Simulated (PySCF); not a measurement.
# In³⁺: the SCF solver's settings

Do solver options change the result for In³⁺, or only the number of cycles?

Method: each script names its method and basis; program: PySCF 2.14.0.

3 further runs of the same task are left out: 1 for a known fault of the program, 2 that didn't finish.

### 1 The atom

In³⁺: 1 atom, charge 3, spin multiplicity 1.

### 2 The run that the others are compared with

Input file input.py:

```python
from pyscf import gto, scf, mp

mol = gto.M(
    atom='In 0 0 0',
    basis='def2-svp',
    ecp={'In': 'def2-svp'},
    charge=3,
    spin=0,
    symmetry=True,
    verbose=4,
)
mf = scf.RHF(mol)
mf.kernel()
mp.MP2(mf, frozen=4).kernel()
mf.dip_moment()
print('orbital energies (hartree):', mf.mo_energy[..., max(0, mol.nelec[1]-3):mol.nelec[0]+3].round(4))
```

Started as:

```bash
$ python input.py
```

The log of this run is left out.

Base result: E(SCF) = -187.412820 Eh, 6 cycles, E(MP2) − E(SCF) = -0.00947 Eh.

### 3 DIIS space 2

Variant 1 changes DIIS space: default → 2.

Changes to input.py since step 2:

```diff
@@ -12,2 +12,3 @@
 mf = scf.RHF(mol)
+mf.diis_space = 2
 mf.kernel()
```

Started as:

```bash
$ python input.py
```

What it wrote, shortened:

```text
[lines on the frontier levels of each cycle are left out]
PySCF version 2.14.0

[INPUT] verbose = 4
[INPUT] num. atoms = 1
[INPUT] num. electrons = 18
[INPUT] charge = 3
[INPUT] spin (= nelec alpha-beta = 2S) = 0
[INPUT] symmetry True subgroup None
[INPUT] Mole.unit = angstrom
[INPUT] Symbol           X                Y                Z      unit          X                Y                Z       unit  Magmom
[INPUT]  1 In     0.000000000000   0.000000000000   0.000000000000 AA    0.000000000000   0.000000000000   0.000000000000 Bohr   0.0

nuclear repulsion = 0
point group symmetry = SO3
symmetry origin: [0. 0. 0.]
symmetry axis x: [1. 0. 0.]
symmetry axis y: [0. 1. 0.]
symmetry axis z: [0. 0. 1.]
num. orbitals of irrep s+0 = 4
num. orbitals of irrep p-1 = 4
num. orbitals of irrep p+0 = 4
num. orbitals of irrep p+1 = 4
num. orbitals of irrep d-2 = 2
num. orbitals of irrep d-1 = 2
num. orbitals of irrep d+0 = 2
num. orbitals of irrep d+1 = 2
num. orbitals of irrep d+2 = 2
number of shells = 10
number of NR pGTOs = 61
number of NR cGTOs = 26
basis = def2-svp
ecp = {'In': 'def2-svp'}

******** <class 'pyscf.scf.hf_symm.SymAdaptedRHF'> ********
method = SymAdaptedRHF
initial guess = minao
damping factor = 0
level_shift factor = 0
DIIS = <class 'pyscf.scf.diis.CDIIS'>
diis_start_cycle = 1
diis_space = 2
diis_damp = 0
SCF conv_tol = 1e-09
SCF conv_tol_grad = None
SCF max_cycles = 50
direct_scf = True
direct_scf_tol = 1e-13
Freeze 0 electrons in irreps []
    18 free electrons in irreps s+0 p-1 p+0 p+1 d-2 d-1 d+0 d+1 d+2
Set gradient conv threshold to 3.16228e-05
Initial guess from minao.
init E= -167.723452264112
cycle= 1 E= -187.335668157677  delta_E= -19.6  |g|= 0.832  |ddm|= 11.9
cycle= 2 E= -187.412331007768  delta_E= -0.0767  |g|= 0.12  |ddm|= 0.52
cycle= 3 E= -187.412817258144  delta_E= -0.000486  |g|= 0.00365  |ddm|= 0.0272
cycle= 4 E= -187.412820125524  delta_E= -2.87e-06  |g|= 0.000887  |ddm|= 0.003
cycle= 5 E= -187.4128201607  delta_E= -3.52e-08  |g|= 6.59e-05  |ddm|= 0.000278
cycle= 6 E= -187.4128201612  delta_E= -5e-10  |g|= 9.44e-06  |ddm|= 3.67e-05
Extra cycle  E= -187.412820161207  delta_E= -6.14e-12  |g|= 6.64e-07  |ddm|= 3.73e-06
converged SCF energy = -187.412820161207

******** <class 'pyscf.mp.mp2.RMP2'> ********
nocc = 5, nmo = 22
frozen orbitals 4
E(RMP2) = -187.42229310687  E_corr = -0.00947294566367692
E(SCS-RMP2) = -187.421782803712  E_corr = -0.00896264250498787
E_corr(same-spin) = -0.00277487572087434
E_corr(oppo-spin) = -0.00669806994280258

WARN: System has nonzero charge 3; the dipole moment is origin-dependent.
Location of origin: [0. 0. 0.]

Dipole moment(X, Y, Z, Debye):  0.00000,  0.00000,  0.00000
orbital energies (hartree): [-2.0809 -2.0809 -2.0809 -0.9733 -0.7166 -0.7166]
```

Run time: 0.62 s. Hardware: 1 thread, shared host.

Outcome: E(SCF) = -187.412820 Eh (no change), 6 cycles, E(MP2) − E(SCF) = -0.00947 Eh.

### 4 Convergence threshold 1e-11 hartree

Variant 2 changes convergence threshold: default → 1e-11 hartree.

Changes to input.py since step 2:

```diff
@@ -12,2 +12,3 @@
 mf = scf.RHF(mol)
+mf.conv_tol = 1e-11
 mf.kernel()
```

Started as:

```bash
$ python input.py
```

What it wrote, shortened:

```text
[lines on the frontier levels of each cycle are left out]
[... 40 set-up lines left out, the same as in an earlier log ...]
diis_space = 8
[... 1 set-up line left out, the same as in an earlier log ...]
SCF conv_tol = 1e-11
[... 6 set-up lines left out, the same as in an earlier log ...]
Set gradient conv threshold to 3.16228e-06
[... 1 set-up line left out, the same as in an earlier log ...]
init E= -167.723452264112
cycle= 1 E= -187.335668157677  delta_E= -19.6  |g|= 0.832  |ddm|= 11.9
cycle= 2 E= -187.412331007768  delta_E= -0.0767  |g|= 0.12  |ddm|= 0.52
cycle= 3 E= -187.412817258144  delta_E= -0.000486  |g|= 0.00365  |ddm|= 0.0272
cycle= 4 E= -187.412820141226  delta_E= -2.88e-06  |g|= 0.0006  |ddm|= 0.00299
cycle= 5 E= -187.412820161161  delta_E= -1.99e-08  |g|= 1.6e-05  |ddm|= 0.000215
cycle= 6 E= -187.412820161207  delta_E= -4.55e-11  |g|= 2.31e-07  |ddm|= 1.21e-05
cycle= 7 E= -187.412820161207  delta_E= 5.68e-14  |g|= 6.6e-09  |ddm|= 1.56e-07
Extra cycle  E= -187.412820161207  delta_E=    0  |g|= 1.51e-09  |ddm|= 5.5e-09
converged SCF energy = -187.412820161207

******** <class 'pyscf.mp.mp2.RMP2'> ********
nocc = 5, nmo = 22
frozen orbitals 4
E(RMP2) = -187.422293114504  E_corr = -0.00947295329790331
E(SCS-RMP2) = -187.421782810625  E_corr = -0.00896264941863762
E_corr(same-spin) = -0.00277487831405349
E_corr(oppo-spin) = -0.00669807498384982

WARN: System has nonzero charge 3; the dipole moment is origin-dependent.
Location of origin: [0. 0. 0.]

Dipole moment(X, Y, Z, Debye):  0.00000,  0.00000,  0.00000
orbital energies (hartree): [-2.0809 -2.0809 -2.0809 -0.9733 -0.7166 -0.7166]
```

Wall time 0.67 s (1 thread, shared host).

This run: E(SCF) = -187.412820 Eh (no change), 7 cycles, E(MP2) − E(SCF) = -0.00947 Eh.

### 5 DIIS space off

Variant 3 changes DIIS space: default → off.

Changes to input.py since step 2:

```diff
@@ -12,2 +12,3 @@
 mf = scf.RHF(mol)
+mf.diis = False
 mf.kernel()
```

Started as:

```bash
$ python input.py
```

What it wrote, shortened:

```text
[lines on the frontier levels of each cycle are left out]
[... 38 set-up lines left out, the same as in an earlier log ...]
DIIS disabled
[... 9 set-up lines left out, the same as in an earlier log ...]
init E= -167.723452264112
cycle= 1 E= -187.335668157677  delta_E= -19.6  |g|= 0.832  |ddm|= 11.9
cycle= 2 E= -187.412331007768  delta_E= -0.0767  |g|= 0.12  |ddm|= 0.52
cycle= 3 E= -187.412814999131  delta_E= -0.000484  |g|= 0.0059  |ddm|= 0.0285
cycle= 4 E= -187.412820101901  delta_E= -5.1e-06  |g|= 0.0011  |ddm|= 0.00401
cycle= 5 E= -187.412820160497  delta_E= -5.86e-08  |g|= 7.62e-05  |ddm|= 0.000367
cycle= 6 E= -187.412820161198  delta_E= -7.01e-10  |g|= 1.25e-05  |ddm|= 4.61e-05
Extra cycle  E= -187.412820161206  delta_E= -8.58e-12  |g|= 8.97e-07  |ddm|= 4.49e-06
converged SCF energy = -187.412820161206

******** <class 'pyscf.mp.mp2.RMP2'> ********
nocc = 5, nmo = 22
frozen orbitals 4
E(RMP2) = -187.422293103318  E_corr = -0.0094729421117873
E(SCS-RMP2) = -187.421782800425  E_corr = -0.00896263921818084
E_corr(same-spin) = -0.00277487459534298
E_corr(oppo-spin) = -0.00669806751644431

WARN: System has nonzero charge 3; the dipole moment is origin-dependent.
Location of origin: [0. 0. 0.]

Dipole moment(X, Y, Z, Debye):  0.00000,  0.00000,  0.00000
orbital energies (hartree): [-2.0809 -2.0809 -2.0809 -0.9733 -0.7166 -0.7166]
```

It took 0.64 s on 1 thread, shared host.

Outcome: E(SCF) = -187.412820 Eh (no change), 6 cycles, E(MP2) − E(SCF) = -0.00947 Eh.

### 6 Cycle limit 8

Variant 4 changes cycle limit: 50 → 8.

Changes to input.py since step 2:

```diff
@@ -12,2 +12,3 @@
 mf = scf.RHF(mol)
+mf.max_cycle = 8
 mf.kernel()
```

Started as:

```bash
$ python input.py
```

What it wrote, shortened:

```text
[lines on the frontier levels of each cycle are left out]
[... 44 set-up lines left out, the same as in an earlier log ...]
SCF max_cycles = 8
[... 6 set-up lines left out, the same as in an earlier log ...]
init E= -167.723452264112
cycle= 1 E= -187.335668157677  delta_E= -19.6  |g|= 0.832  |ddm|= 11.9
cycle= 2 E= -187.412331007768  delta_E= -0.0767  |g|= 0.12  |ddm|= 0.52
cycle= 3 E= -187.412817258144  delta_E= -0.000486  |g|= 0.00365  |ddm|= 0.0272
cycle= 4 E= -187.412820141226  delta_E= -2.88e-06  |g|= 0.0006  |ddm|= 0.00299
cycle= 5 E= -187.412820161161  delta_E= -1.99e-08  |g|= 1.6e-05  |ddm|= 0.000215
cycle= 6 E= -187.412820161207  delta_E= -4.55e-11  |g|= 2.31e-07  |ddm|= 1.21e-05
Extra cycle  E= -187.412820161207  delta_E= 5.68e-14  |g|= 4.49e-08  |ddm|= 1.59e-07
converged SCF energy = -187.412820161207

******** <class 'pyscf.mp.mp2.RMP2'> ********
nocc = 5, nmo = 22
frozen orbitals 4
E(RMP2) = -187.422293114235  E_corr = -0.0094729530285038
E(SCS-RMP2) = -187.421782810377  E_corr = -0.00896264917002901
E_corr(same-spin) = -0.00277487822789486
E_corr(oppo-spin) = -0.00669807480060894

WARN: System has nonzero charge 3; the dipole moment is origin-dependent.
Location of origin: [0. 0. 0.]

Dipole moment(X, Y, Z, Debye):  0.00000,  0.00000,  0.00000
orbital energies (hartree): [-2.0809 -2.0809 -2.0809 -0.9733 -0.7166 -0.7166]
```

Wall time 0.66 s (1 thread, shared host).

Result: E(SCF) = -187.412820 Eh (no change), 6 cycles, E(MP2) − E(SCF) = -0.00947 Eh.

### 7 Initial guess 1e

Variant 5 changes initial guess: minao → 1e.

Changes to input.py since step 2:

```diff
@@ -12,2 +12,3 @@
 mf = scf.RHF(mol)
+mf.init_guess = '1e'
 mf.kernel()
```

Started as:

```bash
$ python input.py
```

What it wrote, shortened:

```text
[lines on the frontier levels of each cycle are left out]
[... 35 set-up lines left out, the same as in an earlier log ...]
initial guess = 1e
[... 14 set-up lines left out, the same as in an earlier log ...]
Initial guess from hcore.
init E= -185.145035469105
cycle= 1 E= -187.402674580687  delta_E= -2.26  |g|= 0.316  |ddm|=    2
cycle= 2 E= -187.412686334705  delta_E= -0.01  |g|= 0.0478  |ddm|= 0.175
cycle= 3 E= -187.412818906785  delta_E= -0.000133  |g|= 0.00351  |ddm|= 0.0151
cycle= 4 E= -187.412820160873  delta_E= -1.25e-06  |g|= 5.69e-05  |ddm|= 0.00176
cycle= 5 E= -187.412820161206  delta_E= -3.33e-10  |g|= 2.76e-06  |ddm|= 2.98e-05
Extra cycle  E= -187.412820161207  delta_E= -5.12e-13  |g|= 2.26e-07  |ddm|= 1.29e-06
converged SCF energy = -187.412820161207

******** <class 'pyscf.mp.mp2.RMP2'> ********
nocc = 5, nmo = 22
frozen orbitals 4
E(RMP2) = -187.422293116577  E_corr = -0.00947295536998546
E(SCS-RMP2) = -187.421782812524  E_corr = -0.00896265131720761
E_corr(same-spin) = -0.00277487899243263
E_corr(oppo-spin) = -0.00669807637755283

WARN: System has nonzero charge 3; the dipole moment is origin-dependent.
Location of origin: [0. 0. 0.]

Dipole moment(X, Y, Z, Debye):  0.00000,  0.00000,  0.00000
orbital energies (hartree): [-2.0808 -2.0808 -2.0808 -0.9733 -0.7166 -0.7166]
```

Run time: 0.63 s. Hardware: 1 thread, shared host.

This run: E(SCF) = -187.412820 Eh (no change), 5 cycles, E(MP2) − E(SCF) = -0.00947 Eh.

### 8 Side by side

```csv
run,E(SCF) (hartree),from base (eV),cycles,gap (eV),after the SCF
base,-187.412820,0,6,30.14,"MP2 correlation -0.258 eV, core frozen"
DIIS space 2,-187.412820,0.0000,6,30.14,"MP2 correlation -0.258 eV, core frozen"
convergence threshold 1e-11 hartree,-187.412820,0.0000,7,30.14,"MP2 correlation -0.258 eV, core frozen"
DIIS space off,-187.412820,0.0000,6,30.14,"MP2 correlation -0.258 eV, core frozen"
cycle limit 8,-187.412820,0.0000,6,30.14,"MP2 correlation -0.258 eV, core frozen"
initial guess 1e,-187.412820,0.0000,5,30.14,"MP2 correlation -0.258 eV, core frozen"
```

Wall time on 1 thread, shared host, start-up included: base 0.63 s; DIIS space 2 0.62 s; convergence threshold 1e-11 hartree 0.67 s; DIIS space off 0.64 s; cycle limit 8 0.66 s; initial guess 1e 0.63 s.

Distance from each run's final energy (log10 hartree) by cycle:

```csv
run,cycle 1,cycle 2,cycle 3,cycle 5,cycle 8,cycle 12
base,-1.1,-3.3,-5.5,-10.3,done,done
DIIS space 2,-1.1,-3.3,-5.5,-9.3,done,done
convergence threshold 1e-11 hartree,-1.1,-3.3,-5.5,-10.3,done,done
DIIS space off,-1.1,-3.3,-5.3,-9.1,done,done
cycle limit 8,-1.1,-3.3,-5.5,-10.3,done,done
initial guess 1e,-2.0,-3.9,-5.9,< -11,done,done
```

**Reading.** With DIIS space 2 or convergence threshold 1e-11 hartree or DIIS space off or cycle limit 8 or initial guess 1e the SCF ends at the base energy. With DIIS space 2, DIIS space off, cycle limit 8, initial guess 1e the path hardly changes: 5 to 6 cycles against 6.
